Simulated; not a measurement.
Crystal: NiMoIrPdW.

```xyz
5
Lattice="4.1467 0.0000 0.0000 -2.0734 3.5911 0.0000 0.0000 0.0000 5.4163" Properties=species:S:1:pos:R:3 pbc="T T T"
Ni    0.0000    0.0000    0.1203
Mo    2.0734    1.1970    2.4913
Pd    0.0000    2.3941    4.0406
Ir    0.0000    2.3941    1.3888
W     2.0734    1.1970    5.4155
```

The cell was built by a generator and needn't be a form met in nature.

Program: an electronic-structure code. Alike in all runs: potentials or basis built-in PAW; cell as given; smearing fermi-dirac 0.05 eV.

Question: Order these runs on this cell by their pressure, lowest first.
A. level PBE+U; spin collinear, ferromagnetic start; U Ir d U = 6 eV, Mo d U = 6 eV, Ni d U = 6 eV, Pd d U = 6 eV, W d U = 6 eV; k mesh 7 × 7 × 5; cutoff (eV) 420; hubbard projectors ortho-atomic (the default); double counting fll (the default)
B. level revPBE; spin collinear, ferromagnetic start; k mesh 7 × 7 × 5; cutoff (eV) 420; points for each segment of the path 14
C. level r2SCAN; spin non-collinear, ferromagnetic start, SOC; k mesh 5 × 5 × 4; cutoff (eV) 500; points for each segment of the path 14
D. level PBE; spin collinear, ferromagnetic start; k mesh 7 × 7 × 5; cutoff (eV) 420
E. level LDA; spin collinear, ferromagnetic start; k mesh 7 × 7 × 5; cutoff (eV) 420; points for each segment of the path 14

Answer: E (-12.8 GPa), C (-4.9 GPa), D (0.0 GPa), B (2.6 GPa), A (31.3 GPa).

Caveats: the PAW data sets come from PBE, with cores solved anew for the run's functional, which leaves a small shift of forces and pressure (some runs); the magnetic or orbital state may not be the lowest (some runs); the potentials were made for another functional, which shifts forces and pressure (some runs); the pressure on the cell as given is tens of GPa (some runs); the U is typed as a test and isn't derived for this compound (some runs).

Not every run made on this cell is shown here.

Run times: 5 timed runs behind this (inputs of 5 atoms) needed 3.5 s to 3.2 min of wall time each (median 5.7 s), on 8 threads of various AMD EPYC, Arm Neoverse and Intel Xeon processors. For example: LDA band structure, 4.5 s; revPBE band structure, 5.7 s; r2SCAN band structure with spin-orbit coupling, 3.2 min. Launch command: `dft run input.yaml --threads 8 --pin off --max-ram 20480MiB --backend cpu --events-out ev --progress --plain --runs-dir out`. Each time covers all that its run computed. The hosts were shared, so the times are rough. The program was a development build.
